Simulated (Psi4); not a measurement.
# UM06-L/aug-cc-pVDZ run of BCl2O (SMILES [O]B(Cl)Cl)

Aim: the vertical ionisation energy of BCl2O at UM06-L/aug-cc-pVDZ, from 2 runs. 

The calculation is run with Psi4 1.11.

## 1. Starting point

BCl2O: 4 atoms, total charge 0, spin state doublet. SMILES: `[O]B(Cl)Cl`. The shape is that of a PBE0-D4/def2-TZVP optimisation.

Bond lengths: O1–B2 1.328 Å, B2–Cl3 1.744 Å, B2–Cl4 1.744 Å. Angles: O1–B2–Cl3 117.7°, O1–B2–Cl4 117.7°, Cl3–B2–Cl4 124.6°.

## 2. Energy and gradient at UM06-L/aug-cc-pVDZ

The input, job.inp:

```
memory 1600 mb

molecule {
  0 2
  O      0.159300    -1.173100    -0.780100
  B      0.021500    -0.075700    -0.045700
  Cl    -1.514200     0.187800     0.737800
  Cl     1.388900     1.000900     0.067700
  symmetry c1
  no_reorient
  no_com
}

set basis aug-cc-pVDZ
set reference uks
set puream true
set e_convergence 1e-09
set d_convergence 1e-08
set scf_type pk
set dft_radial_points 99
set dft_spherical_points 590
set maxiter 200

E, wfn = gradient("m06-l", return_wfn=True)
print_variables()
```

Run with:

```console
$ psi4 -n 1 job.inp job.out
```

job.out:

```text
[...]
  Running in c1 symmetry.
[...]
  Nuclear repulsion =  171.614520346409535
[...]
  Multiplicity = 2
[...]
  Nalpha       = 24
  Nbeta        = 23
[...]
    Number of basis functions: 100
[...]
   @UKS iter   1: -1020.04845747997695    1.63630e-01   9.43493e-03 ADIIS/DIIS
[...]
   @UKS iter  15: -1020.54494070204396   -1.35287e-11   4.89981e-09 DIIS
[...]
   @S^2 Observed:                7.559190244E-01
[...]
    Orbital Energies [Eh]
    ---------------------
    Alpha Occupied:
       1A   -101.229060     2A   -101.229058     3A    -19.078350
       4A     -9.451294     5A     -9.451289     6A     -7.157348
       7A     -7.157346     8A     -7.149715     9A     -7.149713
      10A     -7.149684    11A     -7.149682    12A     -6.775485
      13A     -1.048582    14A     -0.851500    15A     -0.830130
      16A     -0.503765    17A     -0.469361    18A     -0.441987
      19A     -0.408848    20A     -0.368302    21A     -0.342432
      22A     -0.336972    23A     -0.334994    24A     -0.317485
    Alpha Virtual:
      25A     -0.046693    26A     -0.008970    27A      0.017879
[...]
  @UKS Final Energy: -1020.54494070204396
   => Energetics <=
    Nuclear Repulsion Energy =            171.6145203464095346
    One-Electron Energy =               -1748.4505997292330903
    Two-Electron Energy =                 625.4575064890320846
    DFT Exchange-Correlation Energy =     -69.1663678082525166
    Empirical Dispersion Energy =           0.0000000000000000
    VV10 Nonlocal Energy =                  0.0000000000000000
    Total Energy =                      -1020.5449407020439594
[...]
 Multipole Moments:
 ------------------------------------------------------------------------------------
     Multipole            Electronic (a.u.)      Nuclear  (a.u.)        Total (a.u.)
 ------------------------------------------------------------------------------------
 L = 1.  Multiply by 2.5417464519 to convert [e a0] to [Debye]
 Dipole X            :          1.3822113           -1.4138931           -0.0316818
 Dipole Y            :        -19.4852655           19.7374335            0.2521680
 Dipole Z            :        -13.4830079           13.6517595            0.1687516
 Magnitude           :                                                    0.3050730
[...]
  -Total Gradient:
     Atom            X                  Y                   Z
    ------   -----------------  -----------------  -----------------
       1       -0.000117403834     0.000924542053     0.000620551866
       2       -0.000426866658     0.003363661562     0.002249616181
       3        0.005103085586    -0.000812219999    -0.002563270830
       4       -0.004554120542    -0.003513356794    -0.000331913777
[...]
```

It took 52 s on 1 thread of Intel Xeon 6975P-C (Granite Rapids), shared host; peak memory 0.79 GiB.

## 3. The singlet cation, same level

The input, job.in:

```
memory 1600 MB

molecule {
  1 1
  O      0.159300    -1.173100    -0.780100
  B      0.021500    -0.075700    -0.045700
  Cl    -1.514200     0.187800     0.737800
  Cl     1.388900     1.000900     0.067700
  units angstrom
  symmetry c1
  no_reorient
  no_com
}

set basis aug-cc-pVDZ
set reference rks
set puream true
set e_convergence 1e-09
set d_convergence 1e-08
set scf_type pk
set dft_radial_points 99
set dft_spherical_points 590

result, w = gradient('m06-l', return_wfn=True)
oeprop(w, 'LOWDIN_CHARGES', 'DIPOLE', 'WIBERG_LOWDIN_INDICES')
```

Run with:

```console
$ psi4 job.in job.out -n 1
```

job.out:

```text
[...]
  Running in c1 symmetry.
[...]
  Nuclear repulsion =  171.614520346409535
[...]
  Multiplicity = 1
[...]
  Nalpha       = 23
  Nbeta        = 23
[...]
    Number of basis functions: 100
[...]
   @RKS iter   1: -1019.53214518631160    6.79942e-01   9.62232e-03 DIIS/ADIIS
[...]
   @RKS iter  15: -1020.09111098935387   -1.25056e-12   3.10845e-09 DIIS
[...]
    Orbital Energies [Eh]
    ---------------------
    Doubly Occupied:
       1A   -101.517788     2A   -101.517784     3A    -19.357428
       4A     -9.735907     5A     -9.735901     6A     -7.441935
       7A     -7.441930     8A     -7.437206     9A     -7.437201
      10A     -7.431873    11A     -7.431869    12A     -7.031887
      13A     -1.271363    14A     -1.112177    15A     -1.092702
      16A     -0.751343    17A     -0.708058    18A     -0.685508
      19A     -0.651648    20A     -0.600866    21A     -0.593601
      22A     -0.582609    23A     -0.580250
[...]
  @RKS Final Energy: -1020.09111098935387
   => Energetics <=
    Nuclear Repulsion Energy =            171.6145203464095346
    One-Electron Energy =               -1735.6935970864947194
    Two-Electron Energy =                 612.7244496616395963
    DFT Exchange-Correlation Energy =     -68.7364839109082766
    Empirical Dispersion Energy =           0.0000000000000000
    VV10 Nonlocal Energy =                  0.0000000000000000
    Total Energy =                      -1020.0911109893538651
[...]
  -Total Gradient:
     Atom            X                  Y                   Z
    ------   -----------------  -----------------  -----------------
       1        0.002183196043    -0.017379033196    -0.011630084638
       2       -0.000333666991     0.002612247738     0.001747930902
       3        0.000493129087     0.007785252044     0.004616716104
       4       -0.002343997938     0.006992262008     0.005272597718
[...]
 Multipole Moments:
 ------------------------------------------------------------------------------------
     Multipole            Electronic (a.u.)      Nuclear  (a.u.)        Total (a.u.)
 ------------------------------------------------------------------------------------
 L = 1.  Multiply by 2.5417464519 to convert [e a0] to [Debye]
 Dipole X            :          1.3386962           -1.4138931           -0.0751969
 Dipole Y            :        -18.9584870           19.7374335            0.7789464
 Dipole Z            :        -13.1210427           13.6517595            0.5307167
 Magnitude           :                                                    0.9455540
[...]
```

It took 42 s on 1 thread of Intel Xeon 6975P-C (Granite Rapids), shared host; peak memory 0.79 GiB.

## 4. Results

Level: UM06-L/aug-cc-pVDZ.

```
                                          quantity           value
                       doublet BCl2O: total energy  -1020.54494 Eh
                      doublet BCl2O: dipole moment          0.78 D
 doublet BCl2O: HOMO energy (highest over α and β)        -8.64 eV
  doublet BCl2O: LUMO energy (lowest over α and β)        -6.64 eV
                               doublet BCl2O: ⟨S²⟩           0.756
           doublet BCl2O: largest force on an atom      0.297 eV/Å
                      singlet cation: total energy  -1020.09111 Eh
                       singlet cation: HOMO energy       -15.79 eV
                       singlet cation: LUMO energy       -15.30 eV
                     singlet cation: HOMO–LUMO gap         0.49 eV
          singlet cation: largest force on an atom      1.081 eV/Å
vertical ionisation energy (to the singlet cation)       12.349 eV
```

In words: The vertical ionisation energy comes to 12.35 eV (285 kcal/mol). The largest force (doublet BCl2O) is 0.30 eV/Å: the shape isn't a stationary point for this species at this level. Only the singlet of the ionised species was computed; a triplet could lie lower.
